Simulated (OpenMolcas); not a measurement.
# CH6BNO2 (SMILES OBNCO) at 6 levels

Wanted: a comparison of 6 runs (HF/STO-3G, HF/3-21G, B3LYP/def2-SVP, PBE/def2-SVP, SVWN5/def2-SVP, MP2/def2-SVP) of CH6BNO2. 

The results are computed with OpenMolcas 26.06.

## (1) The structure to begin with

CH6BNO2 has 11 atoms, charge 0, and is taken as a singlet. SMILES: `OBNCO`. The N3–C4 distance was set to 2.134 Å, away from the relaxed value. At this shape a bond of the SMILES string is far longer than usual.

Bond lengths: O1–B2 1.362 Å, B2–N3 1.416 Å, C4–O5 1.424 Å, O1–H6 0.965 Å, B2–H7 1.197 Å, N3–H8 1.004 Å, C4–H9 1.100 Å, C4–H10 1.096 Å, O5–H11 0.962 Å. Angles: O1–B2–N3 121.8°, O1–B2–H7 118.8°, N3–B2–H7 119.3°, B2–O1–H6 111.4°, B2–N3–H8 119.6°, C4–O5–H11 108.4°, O5–C4–H9 108.7°, O5–C4–H10 110.7°, H9–C4–H10 108.2°. A long bond or contact: N3–C4 2.134 Å.

## (2) A single-point energy at HF/STO-3G (run 1)

test.inp

```
>>> EXPORT MOLCAS_PRINT=2

&GATEWAY
 BASLIB = $CurrDir
 COORD
 11
 angstrom
 O       -0.307397       2.023607       1.215481
 B       -0.093097       0.932607       2.002181
 N        0.099203      -0.358193       1.453081
 C       -0.074500      -0.827100      -0.621300
 O        0.833500      -0.016400      -1.360600
 H       -0.087997       1.841007       0.294181
 H       -0.077597       1.072207       3.191081
 H        0.401903      -1.109393       2.046281
 H       -1.095800      -0.629000      -0.978300
 H        0.142100      -1.890000      -0.774600
 H        0.672700      -0.158500      -2.298200
 BASIS = STO-3G
 GROUP = NoSym

&SEWARD

&SCF
 THRESHOLDS = 1e-10 1e-07 1e-07 1e-05
 PRORBITALS = 0
```

The basis set STO-3G is read from a file made from the Basis Set Exchange's data (not shown).

Command:

```sh
$ export MOLCAS_MEM=1860
$ pymolcas test.inp > test.log
```

Output:

```text
--- Start Module: gateway ---
[...]
--- Stop Module: gateway /rc=_RC_ALL_IS_WELL_ ---
--- Start Module: seward ---
[...]
      Basis functions           31
--- Stop Module: seward /rc=_RC_ALL_IS_WELL_ ---
[...]
--- Start Module: scf ---
[...]
       Convergence after  15 Iterations
[...]
::    Total SCF energy                               -266.5979812222
[...]
      Total spin, S                                     0.0000000000
[...]
      Total electronic charge=   40.000000
      Total            charge=   -0.000000
[...]
      Dipole Moment (debye):
      Origin of the operator (angstrom)=    0.1045    0.3538    0.4544
                   X= -3.0057E-01               Y= -2.7578E+00               Z= -3.0608E+00           Total=  4.1309E+00
      Quadrupole Moment (debye*angstrom):
[...]
--- Stop Module: scf /rc=_RC_ALL_IS_WELL_ ---
[...]
```

Run time: 2.5 s. Hardware: 1 thread of AMD EPYC 7R43 (Zen 3), shared host; peak memory 0.37 GiB.

## (3) A single-point energy at HF/3-21G (run 2)

geom.xyz

```xyz
11

O     -0.307397     2.023607     1.215481
B     -0.093097     0.932607     2.002181
N      0.099203    -0.358193     1.453081
C     -0.074500    -0.827100    -0.621300
O      0.833500    -0.016400    -1.360600
H     -0.087997     1.841007     0.294181
H     -0.077597     1.072207     3.191081
H      0.401903    -1.109393     2.046281
H     -1.095800    -0.629000    -0.978300
H      0.142100    -1.890000    -0.774600
H      0.672700    -0.158500    -2.298200
```

run.inp

```
>>> EXPORT MOLCAS_PRINT=2

&gateway
  baslib
  $CurrDir
  coord
  geom.xyz
  basis
  3-21G
  group
  NoSym

&seward

&scf
  thresholds
  1e-10 1e-07 1e-07 1e-05
  prorbitals
  1 1
```

The basis set 3-21G is read from a file made from the Basis Set Exchange's data (not shown).

Command:

```sh
$ export MOLCAS_MEM=1860
$ pymolcas run.inp > run.log
```

Output:

```text
--- Start Module: gateway ---
[...]
--- Stop Module: gateway /rc=_RC_ALL_IS_WELL_ ---
--- Start Module: seward ---
[...]
      Basis functions           57
--- Stop Module: seward /rc=_RC_ALL_IS_WELL_ ---
[...]
--- Start Module: scf ---
[...]
       Convergence after  15 Iterations
[...]
::    Total SCF energy                               -268.6743060790
[...]
      Total spin, S                                     0.0000000000
[...]
      Total electronic charge=   40.000000
      Total            charge=   -0.000000
[...]
      Dipole Moment (debye):
      Origin of the operator (angstrom)=    0.1045    0.3538    0.4544
                   X= -5.8234E-01               Y= -4.0556E+00               Z= -4.2205E+00           Total=  5.8821E+00
      Quadrupole Moment (debye*angstrom):
[...]
--- Stop Module: scf /rc=_RC_ALL_IS_WELL_ ---
[...]
```

Wall time 3.6 s (1 thread of AMD EPYC 7R43 (Zen 3), shared host); peak memory 0.39 GiB.

Runs 3 to 5 aren't shown in full; the table further down has their settings and results.

## (4) A single-point energy at MP2/def2-SVP (run 6)

geom.xyz is that of step 3.

mol.input

```
&GATEWAY
  BasLib
  $CurrDir
  Coord
  geom.xyz
  Basis
  def2-SVP
  Group
  NoSym

&SEWARD

&SCF
  Thresholds
  1e-10 1e-07 1e-07 1e-05
  PrOrbitals
  1

&MBPT2
  Frozen
  5
```

The basis set def2-SVP is read from a file made from the Basis Set Exchange's data (not shown).

Command:

```sh
$ export MOLCAS_MEM=1860
$ pymolcas mol.input > mol.log
```

Output:

```text
--- Start Module: gateway ---
[...]
--- Stop Module: gateway /rc=_RC_ALL_IS_WELL_ ---
[...]
      Basis functions          100
[...]
--- Start Module: scf ---
[...]
       Convergence after  16 Iterations
[...]
::    Total SCF energy                               -269.9645286576
[...]
      Total spin, S                                     0.0000000000
[...]
      Total electronic charge=   40.000000
      Total            charge=   -0.000000
[...]
      Dipole Moment (debye):
      Origin of the operator (angstrom)=    0.1045    0.3538    0.4544
                   X= -5.2311E-01               Y= -3.7116E+00               Z= -4.2477E+00           Total=  5.6650E+00
      Quadrupole Moment (debye*angstrom):
[...]
--- Stop Module: scf /rc=_RC_ALL_IS_WELL_ ---
[...]
--- Start Module: mbpt2 ---
[...]
WARNING!
Default frozen orbitals as non valence orbitals is overwritten by user input.
Default values:   5
[...]
       Reference weight ( Cref**2 )         =        0.80443
::    Total MBPT2 energy                             -270.7441823610
[...]
      Total MBPT2 calculations                           0.60      0.67
--- Stop Module: mbpt2 /rc=_RC_ALL_IS_WELL_ ---
[...]
```

Wall time 16 s (1 thread of AMD EPYC 7R43 (Zen 3), shared host); peak memory 0.56 GiB.

## (5) The series

```tsv
run	level	integration grid	frozen core orbitals	energy (Eh)	dipole moment (D) of the reference	HOMO energy (eV)	LUMO energy (eV)	wall time
1	HF/STO-3G	–	–	-266.597981	4.13	-8.21	5.39	2.5 s
2	HF/3-21G	–	–	-268.674306	5.88	-10.40	2.96	3.6 s
3	B3LYP/def2-SVP	UltraFine	–	-271.536408	5.14	-6.67	-1.95	45 s
4	PBE/def2-SVP	UltraFine	–	-271.212407	5.02	-5.45	-2.76	41 s
5	SVWN5/def2-SVP	UltraFine	–	-269.346546	5.15	-5.60	-2.91	30 s
6	MP2/def2-SVP	–	5	-270.744182	5.67	-10.60	2.61	16 s
```

## (6) Results

| quantity | value |
| --- | --- |
| run 6: total energy | -270.74418 Eh |
| run 6: dipole moment (mean-field density) | 5.67 D |
| run 6: HOMO energy (Hartree–Fock orbitals) | -10.60 eV |
| run 6: LUMO energy (Hartree–Fock orbitals) | 2.61 eV |
| run 6: HOMO–LUMO gap (Hartree–Fock orbitals) | 13.22 eV |
| run 6: correlation energy (5 core orbitals frozen) | -779.7 mEh |

What this shows: Over runs 1, 2, 3, 4, 5 the dipole moment (its size) runs from 4.13 D (HF/STO-3G) to 5.88 D (HF/3-21G). Over runs 1, 2, 3, 4, 5 the HOMO–LUMO gap runs from 2.69 eV (SVWN5/def2-SVP) to 13.60 eV (HF/STO-3G). The two ends differ in method and basis. Totals of different functionals can't be ranked against each other. In run 1 the basis is minimal, so the values are rough. All runs together took 2.3 min, the longest 45 s.
